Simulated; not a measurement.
**B4OsW: one candidate structure**

Aim: relax B4OsW from this start, BPO4 type (I-4, No. 82), and see where it ends.

Computed with an electronic-structure code (DFT PBE, scalar-relativistic, plane waves, PAW, unless a step's input says otherwise).

### 1 The starting structure

Symmetry: I-4, No. 82, tetragonal system. The conventional cell has a = 4.287 Å, b = 4.287 Å, c = 6.572 Å, α = 90.00°, β = 90.00°, γ = 90.00°. B (site symmetry 1) is surrounded by 1 Os at 1.42 Å and 1 W at 1.53 Å. Around Os (site symmetry -4) lie 4 B at 1.42 Å. W (site symmetry -4) has 4 B at 1.53 Å as nearest neighbours.

Coordinates:

```cif
data_structure
_symmetry_space_group_name_H-M 'P 1'
_symmetry_Int_Tables_number 1
_cell_length_a 4.4707
_cell_length_b 4.4707
_cell_length_c 4.4707
_cell_angle_alpha 122.695
_cell_angle_beta 122.695
_cell_angle_gamma 85.392
_cell_volume 60.40
loop_
_atom_site_label
_atom_site_type_symbol
_atom_site_fract_x
_atom_site_fract_y
_atom_site_fract_z
_atom_site_occupancy
B1 B 0.39100 0.26900 0.39800 1
B2 B 0.73100 0.12900 0.12200 1
B3 B 0.87100 0.99300 0.60200 1
B4 B 0.00700 0.60900 0.87800 1
Os1 Os 0.75000 0.25000 0.50000 1
W1 W 0.00000 0.00000 0.00000 1
```

### 2 Quick check of gap, pressure and forces

Input file input.yaml:

```yaml
crystal:
  lattice:
    - [-2.1436794383, 2.1436794383, 3.2857875046]
    - [2.1436794383, -2.1436794383, 3.2857875046]
    - [2.1436794383, 2.1436794383, -3.2857875046]
  atoms:
    - { symbol: B, position: [0.391, 0.269, 0.398] }
    - { symbol: B, position: [0.731, 0.129, 0.122] }
    - { symbol: B, position: [0.871, 0.993, 0.602] }
    - { symbol: B, position: [0.007, 0.609, 0.878] }
    - { symbol: Os, position: [0.75, 0.25, 0.5] }
    - { symbol: W, position: [0.0, 0.0, 0.0] }
basis:
  ecutwfc: 420
kpoints:
  mp_grid: { grid: [6, 6, 6] }
hamiltonian:
  xc: pbe
scf:
  occupations: { method: gaussian, width: 0.1 }
  lower_state_search: "off"
output:
  forces: true
  stress: true
  eigenvalues: true
```

Started as:

```sh
dft run input.yaml --threads 1 --pin off --max-ram 2560MiB --backend cpu --events-out ev --progress --plain --runs-dir out
```

Standard output, cut to the lines that bear on the results:

```text
[...]
SCF converged after 7 iterations
Free energy (F): -22333.510060 eV
[...]
E sigma→0 (E₀):  -22333.503342 eV
Entropy (-TS):   -0.013435 eV (-2.239 meV/atom)
Fermi energy:    15.020162 eV
[...]
--- Forces (eV/Å), atoms counted from 1 ---
  atom   1  B     23.83738453   -10.64256334    -8.10714943
  atom   2  B    -10.64256334   -23.83738453     8.10714943
  atom   3  B    -23.83738453    10.64256334    -8.10714943
  atom   4  B     10.64256334    23.83738453     8.10714943
  atom   5  Os    -0.00000000     0.00000000     0.00000000
  atom   6  W     -0.00000000    -0.00000000    -0.00000000
[...]
--- Stress (GPa, compression-positive) ---
      347.429325      -0.000003      -0.000000
        0.000003     347.429325      -0.000000
       -0.000000      -0.000000     312.737710
  P = ⅓ Tr σ = 335.8655 GPa (3358.655 kbar)
--- Band table (eV; the first three rows and the last of 36) ---
  k-point 0: bands = ["-72.1802", "-56.9233", "-33.0380", "-33.0380", "-32.7407", "-22.5633", "-22.5633", "-22.5203", "4.1956", "5.9054", "6.3380", "6.3513", "6.3513", "6.7136", "9.8881", "10.4601", "10.4601", "11.5635", "14.0174", "15.7387", "16.6275", "16.6275", "17.6804", "18.0642", [...]
[...]
```

It took 5.7 s on 1 thread of Arm Neoverse V2, shared host; peak memory 0.36 GiB.

The probe gives pressure 335.9 GPa, largest force 27.34 eV/Å, gap on this mesh none (metal). Stress or forces are large, so a loose relaxation on a coarse mesh comes first.

(Part 1 of 3 ends here.)
